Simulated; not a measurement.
# CH9NSi3: geometry optimisation

Aim: relax CH9NSi3 at this level.

Method: RKS PBE0-D4/def2-SVP; program: unnamed code.

## (1) The starting structure

SMILES `[SiH3][SiH]1NC[SiH2]1`, 14 atoms, charge 0, spin multiplicity 1.

Atoms are counted from 1 here; the program's logs count them from 0.

Bond lengths: Si1–Si2 2.362 Å, Si1–H6 1.510 Å, Si1–H7 1.510 Å, Si1–H8 1.509 Å, Si2–N3 1.764 Å, Si2–Si5 2.349 Å, Si2–H9 1.515 Å, N3–C4 1.471 Å, N3–H10 1.023 Å, C4–Si5 1.944 Å, C4–H11 1.116 Å, C4–H12 1.117 Å, Si5–H13 1.506 Å, Si5–H14 1.506 Å. Angles: Si2–Si1–H6 111.0°, Si2–Si1–H7 111.9°, Si2–Si1–H8 109.8°, H6–Si1–H7 107.9°, H6–Si1–H8 108.4°, H7–Si1–H8 107.8°, Si1–Si2–N3 115.7°, Si1–Si2–Si5 118.2°, Si1–Si2–H9 108.0°, N3–Si2–Si5 76.2°, N3–Si2–H9 115.2°, Si5–Si2–H9 120.7°, Si2–N3–C4 110.2°, Si2–N3–H10 130.0°, C4–N3–H10 118.7°, N3–C4–Si5 97.2°, N3–C4–H11 113.4°, N3–C4–H12 114.1° and more.

Geometry (Å):

```mol
CH9NSi3
  3D, bonds by distance, orders not assigned

 14 14  0  0  0  0  0  0  0  0999 V2000
   -1.6516    1.3969    1.2930 Si  0  0
   -0.1683    0.8511   -0.4627 Si  0  0
   -0.3821   -0.7481   -1.1753 N   0  0
    0.7389   -1.6243   -0.8020 C   0  0
    1.8235   -0.2711    0.0757 Si  0  0
   -1.2920    2.7273    1.9107 H   0  0
   -3.0815    1.4787    0.8161 H   0  0
   -1.5834    0.3394    2.3671 H   0  0
   -0.1649    2.0016   -1.4485 H   0  0
   -1.2040   -1.1646   -1.6208 H   0  0
    1.2443   -2.0940   -1.6789 H   0  0
    0.4598   -2.4480   -0.1017 H   0  0
    2.1596   -0.5600    1.5147 H   0  0
    3.0889    0.0858   -0.6586 H   0  0
  1  2  8  0
  1  6  8  0
  1  7  8  0
  1  8  8  0
  2  3  8  0
  2  5  8  0
  2  9  8  0
  3  4  8  0
  3 10  8  0
  4  5  8  0
  4 11  8  0
  4 12  8  0
  5 13  8  0
  5 14  8  0
M  END
```

## (2) Relaxation

The input, input.yaml:

```yaml
crystal:
  periodic: [false, false, false]
  atoms:
    - { symbol: Si, position_ang: [-1.65162, 1.3969, 1.293009] }
    - { symbol: Si, position_ang: [-0.168342, 0.851124, -0.462708] }
    - { symbol: "N", position_ang: [-0.382084, -0.748115, -1.17529] }
    - { symbol: C, position_ang: [0.738856, -1.624265, -0.801986] }
    - { symbol: Si, position_ang: [1.823452, -0.271122, 0.075678] }
    - { symbol: H, position_ang: [-1.292022, 2.727329, 1.910729] }
    - { symbol: H, position_ang: [-3.081524, 1.478734, 0.816143] }
    - { symbol: H, position_ang: [-1.583414, 0.339369, 2.367105] }
    - { symbol: H, position_ang: [-0.164899, 2.00157, -1.448533] }
    - { symbol: H, position_ang: [-1.203978, -1.16465, -1.620849] }
    - { symbol: H, position_ang: [1.244272, -2.093985, -1.67893] }
    - { symbol: H, position_ang: [0.459848, -2.448029, -0.101688] }
    - { symbol: H, position_ang: [2.159637, -0.560038, 1.514722] }
    - { symbol: H, position_ang: [3.088916, 0.085778, -0.658602] }
basis:
  gaussian: { orbitals: def2-SVP }
hamiltonian:
  xc: pbe0
  dispersion: d4
output:
  forces: true
relax:
  f_tol: 0.003
  max_steps: 120
```

Run with:

```bash
$ dft run input.yaml --threads 1 --pin off --max-ram 2560MiB --backend cpu --events-out ev --progress --plain --runs-dir out
```

Output:

```text
Warning: RAYON_NUM_THREADS=1 ignored (pool sized by the plan → 1); use --threads N
The last accepted step is kept in <dir> (removed where the run ends without a failure and the disk answers)
Engine: dft, aarch64-unknown-linux-gnu
Functional definition: PBE0
  parameter a = 0.25
  parameter kappa = 0.804
  parameter beta = 0.06672455060314922
  exchange = (1 - a)*pbe_x(kappa = kappa, mu = beta*pi^2/3) + a*exact_x
  correlation = pbe_c(beta = beta)
1342 factors; integrals over basis functions are off by at most 3.0e-4 eV
mean field evaluation 1: about -26278.0828 eV, gradient 4.9e1 eV
mean field evaluation 2: about -26265.4560 eV, gradient 8.5e1 eV
mean field evaluation 4: about -26283.6147 eV, gradient 4.5e0 eV
mean field evaluation 8: about -26283.6710 eV, gradient 2.4e-2 eV
mean field -26283.67096567 eV, -965.9070922762 hartree, gradient 3.2e-5 eV, S^2 0.000000; 0 other end points of the search recorded, 0 dependent functions left out
the calculation of the forces begins
reference -26283.67099879 eV, -965.9070934935 hartree; 32, 32 occupied and 95, 95 virtual orbitals, 1342 factors
relax step   1: F+E_penalty+E_count = -26283.98921432 eV  Δ(F+E_penalty+E_count) = +0.000e0 eV  max|allowed force component| = 3.395e-1 eV/Å  Δτ_max = 0.0000 Å  (25 SCF iters, accepted)
these checks for a lower state are left out or cut short: starts, cluster_reference, orbital_swaps, neighbouring_geometries, increment
1342 factors; integrals over basis functions are off by at most 2.9e-4 eV
mean field evaluation 16: about -26283.6739 eV, gradient 1.1e0 eV
mean field -26283.68744707 eV, -965.9076979567 hartree, gradient 3.8e-5 eV, S^2 0.000000; 0 other end points of the search recorded, 0 dependent functions left out
the calculation of the forces begins
reference -26283.68748007 eV, -965.9076991692 hartree; 32, 32 occupied and 95, 95 virtual orbitals, 1342 factors
relax step   2: F+E_penalty+E_count = -26284.00739371 eV  Δ(F+E_penalty+E_count) = -1.818e-2 eV  max|allowed force component| = 1.523e-1 eV/Å  Δτ_max = 0.0285 Å  (24 SCF iters, accepted)
these checks for a lower state are left out or cut short: starts, cluster_reference, orbital_swaps, neighbouring_geometries, increment
1342 factors; integrals over basis functions are off by at most 2.8e-4 eV
mean field -26283.68901662 eV, -965.9077556366 hartree, gradient 3.9e-5 eV, S^2 0.000000; 0 other end points of the search recorded, 0 dependent functions left out
the calculation of the forces begins
reference -26283.68904961 eV, -965.9077568487 hartree; 32, 32 occupied and 95, 95 virtual orbitals, 1342 factors
relax step   3: F+E_penalty+E_count = -26284.00903898 eV  Δ(F+E_penalty+E_count) = -1.645e-3 eV  max|allowed force component| = 4.455e-2 eV/Å  Δτ_max = 0.0133 Å  (25 SCF iters, accepted)
these checks for a lower state are left out or cut short: starts, cluster_reference, orbital_swaps, neighbouring_geometries, increment
1342 factors; integrals over basis functions are off by at most 2.8e-4 eV
mean field -26283.68942064 eV, -965.9077704841 hartree, gradient 3.8e-5 eV, S^2 0.000000; 0 other end points of the search recorded, 0 dependent functions left out
the calculation of the forces begins
reference -26283.68945361 eV, -965.9077716954 hartree; 32, 32 occupied and 95, 95 virtual orbitals, 1342 factors
relax step   4: F+E_penalty+E_count = -26284.00934126 eV  Δ(F+E_penalty+E_count) = -3.023e-4 eV  max|allowed force component| = 5.326e-2 eV/Å  Δτ_max = 0.0187 Å  (25 SCF iters, accepted)
these checks for a lower state are left out or cut short: starts, cluster_reference, orbital_swaps, neighbouring_geometries, increment
1342 factors; integrals over basis functions are off by at most 2.8e-4 eV
mean field evaluation 32: about -26283.6885 eV, gradient 5.7e-1 eV
mean field -26283.68966177 eV, -965.9077793452 hartree, gradient 1.4e-5 eV, S^2 0.000000; 0 other end points of the search recorded, 0 dependent functions left out
the calculation of the forces begins
reference -26283.68969472 eV, -965.9077805561 hartree; 32, 32 occupied and 95, 95 virtual orbitals, 1342 factors
relax step   5: F+E_penalty+E_count = -26284.00975935 eV  Δ(F+E_penalty+E_count) = -4.181e-4 eV  max|allowed force component| = 1.505e-2 eV/Å  Δτ_max = 0.0117 Å  (23 SCF iters, accepted)
these checks for a lower state are left out or cut short: starts, cluster_reference, orbital_swaps, neighbouring_geometries, increment
1342 factors; integrals over basis functions are off by at most 2.8e-4 eV
mean field -26283.68996020 eV, -965.9077903123 hartree, gradient 9.5e-6 eV, S^2 0.000000; 0 other end points of the search recorded, 0 dependent functions left out
the calculation of the forces begins
reference -26283.68999315 eV, -965.9077915234 hartree; 32, 32 occupied and 95, 95 virtual orbitals, 1342 factors
relax step   6: F+E_penalty+E_count = -26284.00990435 eV  Δ(F+E_penalty+E_count) = -1.450e-4 eV  max|allowed force component| = 1.034e-2 eV/Å  Δτ_max = 0.0152 Å  (23 SCF iters, accepted)
these checks for a lower state are left out or cut short: starts, cluster_reference, orbital_swaps, neighbouring_geometries, increment
1342 factors; integrals over basis functions are off by at most 2.8e-4 eV
mean field -26283.69031574 eV, -965.9078033782 hartree, gradient 3.8e-5 eV, S^2 0.000000; 0 other end points of the search recorded, 0 dependent functions left out
the calculation of the forces begins
reference -26283.69034870 eV, -965.9078045894 hartree; 32, 32 occupied and 95, 95 virtual orbitals, 1342 factors
relax step   7: F+E_penalty+E_count = -26284.01001925 eV  Δ(F+E_penalty+E_count) = -1.149e-4 eV  max|allowed force component| = 1.490e-2 eV/Å  Δτ_max = 0.0310 Å  (25 SCF iters, accepted)
these checks for a lower state are left out or cut short: starts, cluster_reference, orbital_swaps, neighbouring_geometries, increment
1342 factors; integrals over basis functions are off by at most 2.8e-4 eV
mean field -26283.69047526 eV, -965.9078092406 hartree, gradient 1.0e-5 eV, S^2 0.000000; 0 other end points of the search recorded, 0 dependent functions left out
the calculation of the forces begins
reference -26283.69050822 eV, -965.9078104519 hartree; 32, 32 occupied and 95, 95 virtual orbitals, 1342 factors
relax step   8: F+E_penalty+E_count = -26284.01006899 eV  Δ(F+E_penalty+E_count) = -4.973e-5 eV  max|allowed force component| = 1.137e-2 eV/Å  Δτ_max = 0.0152 Å  (23 SCF iters, accepted)
these checks for a lower state are left out or cut short: starts, cluster_reference, orbital_swaps, neighbouring_geometries, increment
1342 factors; integrals over basis functions are off by at most 2.8e-4 eV
mean field -26283.69061872 eV, -965.9078145127 hartree, gradient 9.6e-6 eV, S^2 0.000000; 0 other end points of the search recorded, 0 dependent functions left out
the calculation of the forces begins
reference -26283.69065168 eV, -965.9078157240 hartree; 32, 32 occupied and 95, 95 virtual orbitals, 1342 factors
relax step   9: F+E_penalty+E_count = -26284.01008946 eV  Δ(F+E_penalty+E_count) = -2.048e-5 eV  max|allowed force component| = 6.890e-3 eV/Å  Δτ_max = 0.0148 Å  (23 SCF iters, accepted)
these checks for a lower state are left out or cut short: starts, cluster_reference, orbital_swaps, neighbouring_geometries, increment
1342 factors; integrals over basis functions are off by at most 2.8e-4 eV
mean field -26283.69064448 eV, -965.9078154593 hartree, gradient 3.4e-5 eV, S^2 0.000000; 0 other end points of the search recorded, 0 dependent functions left out
the calculation of the forces begins
reference -26283.69067744 eV, -965.9078166705 hartree; 32, 32 occupied and 95, 95 virtual orbitals, 1342 factors
relax step  10: F+E_penalty+E_count = -26284.01009877 eV  Δ(F+E_penalty+E_count) = -9.310e-6 eV  max|allowed force component| = 4.069e-3 eV/Å  Δτ_max = 0.0040 Å  (20 SCF iters, accepted)
these checks for a lower state are left out or cut short: starts, cluster_reference, orbital_swaps, neighbouring_geometries, increment
1342 factors; integrals over basis functions are off by at most 2.8e-4 eV
mean field evaluation 64: about -26283.6804 eV, gradient 8.2e-2 eV
mean field -26283.69063834 eV, -965.9078152335 hartree, gradient 1.4e-5 eV, S^2 0.000000; 0 other end points of the search recorded, 0 dependent functions left out
the calculation of the forces begins
reference -26283.69067130 eV, -965.9078164447 hartree; 32, 32 occupied and 95, 95 virtual orbitals, 1342 factors
relax step  11: F+E_penalty+E_count = -26284.01010360 eV  Δ(F+E_penalty+E_count) = -4.824e-6 eV  max|allowed force component| = 1.860e-3 eV/Å  Δτ_max = 0.0022 Å  (19 SCF iters, accepted)
1342 factors; integrals over basis functions are off by at most 2.8e-4 eV
mean field -26283.69063834 eV, -965.9078152335 hartree, gradient 1.4e-5 eV, S^2 0.000000; 1 other end points of the search recorded, 0 dependent functions left out
the calculation of the forces begins
reference -26283.69067130 eV, -965.9078164447 hartree; 32, 32 occupied and 95, 95 virtual orbitals, 1342 factors
Total energy: -26284.01013656 eV, -965.9195565765 hartree
Atom 0 at    -1.650363     1.412823     1.289549 Å, force     0.000066    -0.000340    -0.000182 eV/Å
Atom 1 at    -0.172288     0.833011    -0.443402 Å, force     0.000292    -0.000179    -0.000036 eV/Å
Atom 2 at    -0.410421    -0.770508    -1.099285 Å, force     0.000471    -0.001326     0.000097 eV/Å
Atom 3 at     0.749098    -1.614474    -0.823430 Å, force     0.000233     0.001860     0.000130 eV/Å
Atom 4 at     1.813982    -0.283231     0.081188 Å, force    -0.000876    -0.000234    -0.000071 eV/Å
Atom 5 at    -1.301264     2.750652     1.866199 Å, force     0.000062     0.000142     0.000129 eV/Å
Atom 6 at    -3.066635     1.471331     0.803365 Å, force    -0.000089    -0.000067     0.000019 eV/Å
Atom 7 at    -1.577502     0.390575     2.380564 Å, force     0.000310     0.000147    -0.000170 eV/Å
Atom 8 at    -0.148527     1.955526    -1.443592 Å, force    -0.000035     0.000028     0.000173 eV/Å
Atom 9 at    -1.214171    -1.179787    -1.562395 Å, force     0.000208     0.000450     0.000056 eV/Å
Atom 10 at     1.238217    -2.005152    -1.736276 Å, force     0.000189     0.000020    -0.000777 eV/Å
Atom 11 at     0.522430    -2.482359    -0.175116 Å, force    -0.000704    -0.000570     0.000821 eV/Å
Atom 12 at     2.122871    -0.594406     1.510224 Å, force    -0.000162     0.000118    -0.000147 eV/Å
Atom 13 at     3.081670     0.086600    -0.618793 Å, force     0.000035    -0.000050    -0.000040 eV/Å
Dipole moment:     0.006551    -0.209342    -0.127391 e Å
```

It took 73 s on 1 thread of Arm Neoverse V2, shared host; peak memory 0.32 GiB.

The steps of the relaxation:

```
step  energy from step 1 (eV)  largest force component (eV/Å)
   1                   0.0000                          0.3395
   2                  -0.0182                          0.1523
   3                  -0.0198                          0.0446
   4                  -0.0201                          0.0533
   5                  -0.0205                          0.0151
   6                  -0.0207                          0.0103
   7                  -0.0208                          0.0149
   8                  -0.0209                          0.0114
   9                  -0.0209                          0.0069
  10                  -0.0209                          0.0041
  11                  -0.0209                          0.0019
```

Distances of close pairs at the start and the end, largest changes first:

```
   bond  before (Å)  after (Å)  change (Å)
 Si2–N3       1.764      1.749      -0.015
 C4–Si5       1.944      1.930      -0.014
 Si1–H6       1.510      1.498      -0.012
 Si1–H8       1.509      1.497      -0.012
Si1–Si2       2.362      2.350      -0.012
 Si2–H9       1.515      1.504      -0.011
Si5–H14       1.506      1.495      -0.011
 Si1–H7       1.510      1.499      -0.011
```

## (3) Outcome

| quantity | value |
| --- | --- |
| energy gained | 0.0209 eV |
| root mean square move | 0.058 Å |
| dipole moment | 1.18 D |

**Reading.** Bond lengths: Si1–Si2 2.350 Å, Si1–H6 1.498 Å, Si1–H7 1.499 Å, Si1–H8 1.497 Å, Si2–N3 1.749 Å, Si2–Si5 2.338 Å, Si2–H9 1.504 Å, N3–C4 1.460 Å, N3–H10 1.014 Å, C4–Si5 1.930 Å, C4–H11 1.107 Å, C4–H12 1.107 Å, Si5–H13 1.495 Å, Si5–H14 1.495 Å. Angles: Si2–Si1–H6 111.0°, Si2–Si1–H7 111.4°, Si2–Si1–H8 109.8°, H6–Si1–H7 108.1°, H6–Si1–H8 108.5°, H7–Si1–H8 108.0°, Si1–Si2–N3 114.7°, Si1–Si2–Si5 119.1°, Si1–Si2–H9 108.4°, N3–Si2–Si5 76.2°, N3–Si2–H9 115.9°, Si5–Si2–H9 119.5°, Si2–N3–C4 110.5°, Si2–N3–H10 130.5°, C4–N3–H10 118.8°, N3–C4–Si5 97.4°, N3–C4–H11 113.5°, N3–C4–H12 113.7° and more. No frequencies were computed here.
